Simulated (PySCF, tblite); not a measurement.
# C₄H₁₁GeNO₂: geometry, infrared bands and NMR shifts

Aim: predict the infrared bands and NMR shifts of C₄H₁₁GeNO₂ (`CC[NH][GeH]1[O]CC[O]1`).

The runs use tblite 0.8.0 and PySCF 2.14.0, with density-fitted response routines of our own; the level of theory stands in each step. All values are computed, except where a source is named. Atoms count from 0, in the outputs and in this text.

### Step 1. Starting geometry

19 atoms, charge 0, multiplicity 1; geometry from: force field or distance geometry start.

Bonds of the start (Å): C0–C1 1.52, C1–N2 1.43, N2–Ge3 1.84, Ge3–O4 1.80, O4–C5 1.37, C5–C6 1.47, C6–O7 1.39, O7–Ge3 1.82, C0–H8 1.12, C0–H9 1.11, C0–H10 1.11, C1–H11 1.11, C1–H12 1.08, N2–H13 1.02, Ge3–H14 1.52, C5–H15 1.12, C5–H16 1.13, C6–H17 1.14, C6–H18 1.10.

### Step 2. Optimising the geometry with GFN2-xTB

Job settings and geometry (Å):

```
{"job": {"kind": "relax", "xc": "GFN2-xTB", "basis": "xTB"}, "charge": 0, "multiplicity": 1}
C      3.494900     0.180300     0.077900
C      2.070500     0.267300    -0.455300
N      1.121300    -0.490800     0.299200
Ge    -0.600800    -0.393300    -0.335300
O     -1.470100     1.131700     0.080900
C     -2.684300     0.707600     0.538400
C     -2.894700    -0.734300     0.351700
O     -1.733400    -1.455700     0.607300
H      4.188300     0.784000    -0.570300
H      3.899200    -0.848600     0.023500
H      3.595500     0.509200     1.132300
H      1.797700     1.341700    -0.365300
H      2.060100    -0.052800    -1.485100
H      1.241200    -0.504400     1.307100
H     -0.732500    -0.569000    -1.836200
H     -2.943500     1.031500     1.583700
H     -3.453600     1.223300    -0.100300
H     -3.675000    -1.071900     1.104700
H     -3.290700    -1.046600    -0.626500
```

Launch:

```bash
OMP_NUM_THREADS=1 python probes_run.py task.json out
```

This one command runs all jobs of the session in turn.

The program printed:

```text
step      E/eV     max force
  0    -739.13296    3.613
  1    -739.49955    0.745
  2    -739.56392    0.700
  3    -739.63484    0.554
  4    -739.65812    0.338
  5    -739.67364    0.270
  6    -739.68310    0.217
  7    -739.69556    0.243
  8    -739.70607    0.257
  9    -739.71518    0.259
 10    -739.72229    0.228
 11    -739.72883    0.221
 12    -739.73570    0.246
 13    -739.74298    0.202
 14    -739.74992    0.202
 15    -739.75587    0.178
 16    -739.76046    0.148
 17    -739.76440    0.140
 18    -739.76848    0.141
 19    -739.77231    0.134
 20    -739.77552    0.146
 21    -739.77852    0.158
 22    -739.78192    0.146
 23    -739.78620    0.171
 24    -739.79146    0.200
 25    -739.79724    0.214
 26    -739.80328    0.211
 27    -739.81040    0.189
 28    -739.81857    0.247
 29    -739.82599    0.229
 30    -739.83229    0.230
 31    -739.83791    0.208
 32    -739.84274    0.241
 33    -739.84724    0.198
 34    -739.85133    0.115
 35    -739.85558    0.157
 36    -739.85768    0.137
 37    -739.86091    0.087
 38    -739.86211    0.067
 39    -739.86293    0.065
 40    -739.86389    0.101
 41    -739.86530    0.122
 42    -739.86683    0.087
 43    -739.86814    0.080
 44    -739.86934    0.115
 45    -739.87075    0.151
 46    -739.87231    0.140
 47    -739.87370    0.089
 48    -739.87483    0.086
 49    -739.87588    0.115
 50    -739.87698    0.125
 51    -739.87794    0.090
 52    -739.87870    0.074
 53    -739.87941    0.072
 54    -739.88017    0.091
 55    -739.88085    0.081
 56    -739.88137    0.052
 57    -739.88177    0.048
 58    -739.88216    0.060
 59    -739.88262    0.069
 60    -739.88306    0.057
 61    -739.88344    0.040
 62    -739.88377    0.042
 63    -739.88413    0.059
 64    -739.88467    0.082
 65    -739.88547    0.085
 66    -739.88645    0.086
 67    -739.88726    0.067
 68    -739.88775    0.048
 69    -739.88804    0.042
 70    -739.88836    0.040
 71    -739.88883    0.054
 72    -739.88937    0.063
 73    -739.88988    0.057
 74    -739.89027    0.043
 75    -739.89058    0.037
 76    -739.89086    0.035
 77    -739.89113    0.033
 78    -739.89137    0.030
 79    -739.89162    0.037
 80    -739.89193    0.047
 81    -739.89235    0.053
 82    -739.89286    0.051
 83    -739.89337    0.045
 84    -739.89384    0.050
 85    -739.89436    0.052
 86    -739.89492    0.047
 87    -739.89539    0.037
 88    -739.89568    0.032
 89    -739.89586    0.035
 90    -739.89603    0.034
 91    -739.89622    0.034
 92    -739.89647    0.025
 93    -739.89662    0.028
 94    -739.89682    0.033
 95    -739.89704    0.036
 96    -739.89735    0.042
 97    -739.89776    0.039
 98    -739.89829    0.049
 99    -739.89887    0.048
100    -739.89945    0.041
101    -739.89991    0.057
102    -739.90034    0.058
103    -739.90093    0.056
104    -739.90195    0.060
105    -739.90296    0.083
106    -739.90430    0.093
107    -739.90544    0.088
108    -739.90651    0.126
109    -739.90806    0.101
110    -739.91072    0.097
111    -739.91197    0.093
112    -739.91316    0.140
113    -739.91441    0.083
114    -739.91613    0.117
115    -739.91846    0.162
116    -739.92179    0.130
117    -739.92383    0.094
118    -739.92321    0.149
119    -739.92504    0.060
120    -739.92536    0.042
121    -739.92566    0.038
122    -739.92604    0.034
123    -739.92623    0.031
124    -739.92653    0.032
125    -739.92671    0.035
126    -739.92686    0.030
127    -739.92701    0.026
128    -739.92714    0.023
129    -739.92726    0.023
130    -739.92738    0.026
131    -739.92752    0.024
132    -739.92768    0.023
133    -739.92782    0.027
134    -739.92795    0.031
135    -739.92806    0.027
136    -739.92816    0.023
137    -739.92827    0.026
138    -739.92840    0.026
139    -739.92857    0.043
140    -739.92877    0.038
141    -739.92902    0.041
142    -739.92929    0.033
143    -739.92956    0.034
144    -739.92976    0.036
145    -739.92995    0.027
146    -739.93011    0.024
147    -739.93027    0.025
148    -739.93041    0.030
149    -739.93053    0.027
150    -739.93063    0.026
151    -739.93073    0.027
152    -739.93084    0.019
153    -739.93092    0.021
154    -739.93099    0.017
155    -739.93105    0.022
156    -739.93113    0.024
157    -739.93121    0.019
158    -739.93130    0.022
159    -739.93140    0.028
160    -739.93156    0.034
161    -739.93184    0.041
162    -739.93234    0.050
163    -739.93310    0.081
164    -739.93376    0.067
165    -739.93394    0.142
166    -739.93461    0.108
167    -739.93464    0.178
168    -739.93554    0.047
169    -739.93586    0.043
170    -739.93629    0.043
171    -739.93697    0.044
172    -739.93744    0.045
173    -739.93775    0.041
174    -739.93804    0.039
175    -739.93824    0.045
176    -739.93842    0.040
177    -739.93870    0.029
178    -739.93887    0.032
179    -739.93924    0.044
180    -739.93965    0.044
181    -739.94019    0.056
182    -739.94080    0.060
183    -739.94166    0.063
184    -739.94283    0.087
185    -739.94428    0.087
186    -739.94533    0.082
187    -739.94562    0.136
188    -739.94677    0.071
189    -739.94726    0.081
190    -739.94805    0.038
191    -739.94880    0.046
192    -739.94909    0.036
193    -739.94926    0.026
194    -739.94940    0.039
195    -739.94954    0.037
196    -739.94966    0.027
197    -739.94975    0.029
198    -739.94984    0.025
199    -739.94994    0.016
200    -739.94998    0.016
201    -739.95001    0.011
202    -739.95003    0.008
```

The steps of the relaxation: (not every step is listed)

| step | energy from step 0 (eV) | largest force (eV/Å) |
| --- | --- | --- |
| 0 | 0.0000 | 3.6130 |
| 1 | -0.3666 | 0.7448 |
| 2 | -0.4310 | 0.7004 |
| 3 | -0.5019 | 0.5539 |
| 4 | -0.5252 | 0.3378 |
| 5 | -0.5407 | 0.2699 |
| 6 | -0.5501 | 0.2171 |
| 7 | -0.5626 | 0.2426 |
| 8 | -0.5731 | 0.2567 |
| 26 | -0.6703 | 0.2111 |
| 44 | -0.7364 | 0.1148 |
| 62 | -0.7508 | 0.0420 |
| 80 | -0.7590 | 0.0469 |
| 98 | -0.7653 | 0.0490 |
| 116 | -0.7888 | 0.1296 |
| 134 | -0.7950 | 0.0309 |
| 152 | -0.7979 | 0.0194 |
| 170 | -0.8033 | 0.0434 |
| 188 | -0.8138 | 0.0707 |
| 197 | -0.8168 | 0.0287 |
| 198 | -0.8169 | 0.0253 |
| 199 | -0.8170 | 0.0162 |
| 200 | -0.8170 | 0.0157 |
| 201 | -0.8170 | 0.0114 |
| 202 | -0.8171 | 0.0081 |

Close pairs (by a distance rule), those that changed most:

```csv
bond,before (Å),after (Å),change (Å)
C5–C6,1.469,1.542,+0.073
O4–C5,1.365,1.410,+0.045
C6–H17,1.136,1.092,-0.043
C0–H8,1.125,1.087,-0.038
N2–Ge3,1.838,1.802,-0.036
C5–H16,1.125,1.093,-0.032
C5–H15,1.125,1.095,-0.030
Ge3–O4,1.804,1.776,-0.028
```

The final coordinates are the input of the step that follows.

### Step 3. Vibrational analysis with GFN2-xTB

Job settings and geometry (Å):

```
{"job": {"kind": "ir", "xc": "GFN2-xTB", "basis": "xTB"}, "charge": 0, "multiplicity": 1}
C      2.887042    -0.477673     0.301805
C      2.326151     0.712359    -0.468678
N      0.975664     1.069196    -0.071170
Ge    -0.483707     0.202298    -0.677153
O     -1.982348     1.106968    -0.378401
C     -2.853168     0.416429     0.488927
C     -2.449529    -1.070953     0.542834
O     -1.067059    -1.182507     0.316962
H      3.879682    -0.730942    -0.061669
H      2.229020    -1.335846     0.173392
H      2.950587    -0.246901     1.363081
H      2.968269     1.588032    -0.327786
H      2.298671     0.478388    -1.536285
H      0.940425     1.339642     0.903902
H     -0.300540    -0.115015    -2.137337
H     -2.788290     0.859779     1.487833
H     -3.874214     0.524849     0.115335
H     -2.671827    -1.499762     1.522596
H     -2.994633    -1.629090    -0.225765
```

The program printed:

```text
mode    cm-1     km/mol
  1      32.8      0.41
  2      61.2      0.52
  3      85.4      1.33
  4     127.4      0.50
  5     148.1      2.65
  6     185.7     12.92
  7     222.9     24.36
  8     275.7      8.05
  9     364.8     56.46
 10     410.4     14.83
 11     452.0     59.81
 12     481.0    167.46
 13     537.7      9.61
 14     572.5     38.47
 15     614.1    135.27
 16     649.1     87.56
 17     695.1     65.14
 18     839.8      5.60
 19     886.7     15.71
 20     929.9     45.72
 21     952.7      6.09
 22    1051.1      8.50
 23    1064.0     46.81
 24    1064.9    145.31
 25    1094.4     19.45
 26    1115.8     89.41
 27    1124.9     51.65
 28    1195.7      0.54
 29    1205.8      6.72
 30    1236.3     10.22
 31    1299.4      2.81
 32    1300.8      5.57
 33    1318.9      2.45
 34    1346.0     45.77
 35    1401.8      7.36
 36    1475.4      0.35
 37    1477.4      0.19
 38    1485.0      4.39
 39    1489.4      2.31
 40    1493.8      2.27
 41    1918.4    280.52
 42    2905.9     12.09
 43    2920.0     99.12
 44    2928.4     51.91
 45    2952.3     44.85
 46    2952.6     36.12
 47    2957.6     69.98
 48    3018.8     33.92
 49    3032.3     31.65
 50    3040.2     36.01
 51    3381.8      5.25
```

The strongest bands and the atoms that carry them (share of the mass-weighted mode):

| cm⁻¹ | km/mol | atoms |
| --- | --- | --- |
| 481 | 167.5 | N2 43 %, H13 26 %, H14 11 % |
| 614 | 135.3 | H14 27 %, N2 24 %, H13 18 %, Ge3 16 % |
| 649 | 87.6 | O4 22 %, C6 17 %, C5 16 %, O7 15 % |
| 1065 | 145.3 | C6 17 %, C5 13 %, H13 12 %, C1 11 % |
| 1116 | 89.4 | C6 21 %, C5 21 %, H15 13 %, H18 11 % |
| 1918 | 280.5 | H14 98 % |
| 2920 | 99.1 | H15 64 %, H18 27 % |
| 2958 | 70.0 | H17 85 % |

### Step 4. Nuclear shieldings: PBE0/pcSseg-1

Same as in step 3 but for these lines:

```diff
@@ -1,2 +1,2 @@
-{"job": {"kind": "ir", "xc": "GFN2-xTB", "basis": "xTB"}, "charge": 0, "multiplicity": 1}
+{"job": {"kind": "nmr", "xc": "PBE0", "basis": "pcSseg-1"}, "charge": 0, "multiplicity": 1}
 C      2.887042    -0.477673     0.301805
```

Level: GIAO PBE0/pcSseg-1 NMR shielding, non-relativistic, gas phase.

The program printed:

```text
coarse grid: 70808 points
cycle   1  E = -2440.1258633696  dE =  3.800e-01  |g| = 1.305e+00  |ddm| = 3.953e+00
cycle   2  E = -2439.8159494495  dE =  3.099e-01  |g| = 1.842e+00  |ddm| = 2.017e+00
cycle   3  E = -2440.3394374936  dE = -5.235e-01  |g| = 2.048e-01  |ddm| = 1.410e+00
cycle   4  E = -2440.3457347524  dE = -6.297e-03  |g| = 8.241e-02  |ddm| = 1.636e-01
cycle   5  E = -2440.3466995654  dE = -9.648e-04  |g| = 2.033e-02  |ddm| = 6.474e-02
cycle   6  E = -2440.3467797408  dE = -8.018e-05  |g| = 6.500e-03  |ddm| = 1.878e-02
cycle   7  E = -2440.3467876548  dE = -7.914e-06  |g| = 1.140e-03  |ddm| = 5.239e-03
final grid: 150376 points
cycle   8  E = -2440.3468189874  dE =  2.117e-07  |g| = 1.692e-03  |ddm| = 2.522e-03
cycle   9  E = -2440.3468180153  dE =  9.721e-07  |g| = 2.889e-03  |ddm| = 3.179e-03
cycle  10  E = -2440.3468195174  dE = -1.502e-06  |g| = 2.063e-04  |ddm| = 1.995e-03
cycle  11  E = -2440.3468195265  dE = -9.034e-09  |g| = 3.501e-05  |ddm| = 1.866e-04
cycle  12  E = -2440.3468195266  dE = -1.914e-10  |g| = 6.269e-06  |ddm| = 2.347e-05
converged SCF energy = -2440.3468195266

GIAO shielding tensors (ppm)
atom      isotropic    diamagn.    paramagn.     s11        s22        s33       span
  0 C      160.228     248.924     -88.696    138.705    156.253    185.726     47.020
  1 C      144.690     242.454     -97.764    118.409    146.965    168.696     50.286
  2 N      197.525     330.223    -132.698    170.713    199.317    222.545     51.831
  3 Ge    1254.173    2759.598   -1505.425   1169.815   1268.157   1324.547    154.733
  4 O      301.957     404.220    -102.264    244.485    299.559    361.826    117.341
  5 C      119.555     243.600    -124.045     92.711    106.027    159.927     67.216
  6 C      118.533     241.305    -122.772     86.334    108.471    160.795     74.461
  7 O      282.128     404.176    -122.048    226.351    280.731    339.301    112.950
  8 H       30.508      27.744       2.764     26.187     27.083     38.254     12.067
  9 H       30.674      31.620      -0.946     26.412     31.353     34.256      7.844
 10 H       30.506      30.343       0.164     27.481     28.376     35.662      8.181
 11 H       28.487      28.240       0.247     22.132     27.728     35.601     13.469
 12 H       28.837      30.242      -1.405     23.724     28.819     33.969     10.245
 13 H       30.648      36.998      -6.350     22.347     30.079     39.519     17.172
 14 H       26.147      30.382      -4.235     19.317     20.691     38.432     19.115
 15 H       27.850      29.859      -2.010     22.599     25.421     35.529     12.930
 16 H       27.690      27.348       0.342     23.397     25.517     34.157     10.760
 17 H       27.495      28.322      -0.827     23.103     25.529     33.853     10.750
 18 H       27.773      28.443      -0.670     22.047     25.515     35.756     13.709
```

Run time: 35 s. Hardware: 1 thread of Intel Xeon 6975P-C, shared host; peak memory 1.1 GiB.

Shifts follow as δ = σ(reference) − σ, with reference shieldings (ppm) from runs at the same level and on the same kind of geometry: 1H TMS 31.72, 13C TMS 186.9, 15N NH3 267.7, 17O H2O 336.1, 73Ge GeMe4 1331. The references are single molecules in the gas phase, so shifts against H2O, NH3, PH3, H3PO4 or CFCl3 are not on the usual liquid scales and can be off by tens of ppm. Atoms listed in one row are averaged.

```
      atoms                                                     environment  σ (ppm)  δ (ppm)
     C5, C6                                             sp3 CH2 bonded to O    119.0     67.9
         C1                                             sp3 CH2 bonded to N    144.7     42.2
         C0                                                   methyl carbon    160.2     26.7
        H14  hydrogen on a germanium bonded to N, 2 O, in a 5-membered ring    26.15     5.57
   H15, H17                              hydrogen on an sp3 CH2 bonded to O    27.67     4.04
   H16, H18                              hydrogen on an sp3 CH2 bonded to O    27.73     3.99
   H11, H12                              hydrogen on an sp3 CH2 bonded to N    28.66     3.05
H8, H9, H10                                     hydrogen on a methyl carbon    30.56     1.15
        H13                          hydrogen on a nitrogen bonded to C, Ge    30.65     1.07
         N2                                     nitrogen bonded to C, Ge, H    197.5     70.2
        Ge3             germanium bonded to N, 2 O, H, in a 5-membered ring     1254       77
     O4, O7                    oxygen bonded to C, Ge, in a 5-membered ring    292.0     44.0
```

The run also stored atomic charges by several schemes (e):

```csv
atoms,Mulliken,IAO,Hirshfeld,ESP fit
C0,-0.29,-0.43,-0.12,-0.36
C1,-0.05,-0.13,-0.02,0.26
N2,-0.72,-0.64,-0.24,-0.92
Ge3,1.18,1.22,0.53,1.02
"O4, O7",-0.71,-0.62,-0.27,-0.54
"C5, C6",0.07,-0.07,-0.01,0.11
```

Mayer bond orders: C0–C1 1.05, C1–N2 0.95, N2–Ge3 0.97, Ge3–O4 0.84, O4–C5 0.91, C5–C6 1.02, C6–O7 0.92, O7–Ge3 0.80.

Ring of atoms Ge3, O4, C5, C6, O7: NICS(0) -8.4, NICS(1) -3.2, NICS(1)zz -5.6 ppm (means of both faces).

### Step 5. Summary of results

| quantity | value |
| --- | --- |
| strongest single infrared mode (GFN2-xTB) | 1918 cm⁻¹, 281 km/mol |
| zero-point energy (GFN2-xTB) | 94.0 kcal/mol |
| 13C shifts against TMS (PBE0/pcSseg-1, means over atoms taken as alike) | 67.9, 42.2, 26.7 ppm |
| 1H shifts against TMS (PBE0/pcSseg-1, means over atoms taken as alike) | 5.57, 4.04, 3.99, 3.05, 1.15, 1.07 ppm |
| 15N shifts against NH3 (PBE0/pcSseg-1) | 70.2 ppm |
| 73Ge shifts against GeMe4 (PBE0/pcSseg-1) | 77 ppm |
| 17O shifts against H2O (PBE0/pcSseg-1, means over atoms taken as alike) | 44.0 ppm |

What this shows: Relaxing lowered the energy by 0.817 eV in 202 steps; the close pair that moved most is C5–C6, from 1.469 to 1.542 Å. All 51 modes are real, so the xTB geometry is a minimum. The strongest single mode, at 1918 cm⁻¹, moves mainly H14. GFN2-xTB is a fitted tight-binding method: band positions and strengths are rough. Its intensities can rank the bands wrongly. The most deshielded carbon is C5, C6 (mean) (sp3 CH2 bonded to O), at 67.9 ppm: deshielded by the electronegative neighbour. At PBE0/pcSseg-1: The widest tensor belongs to Ge3: span 155 ppm, with a paramagnetic part of -1505 ppm. Spin-orbit coupling is left out, which matters for shieldings and couplings at and beside the heavy atoms.
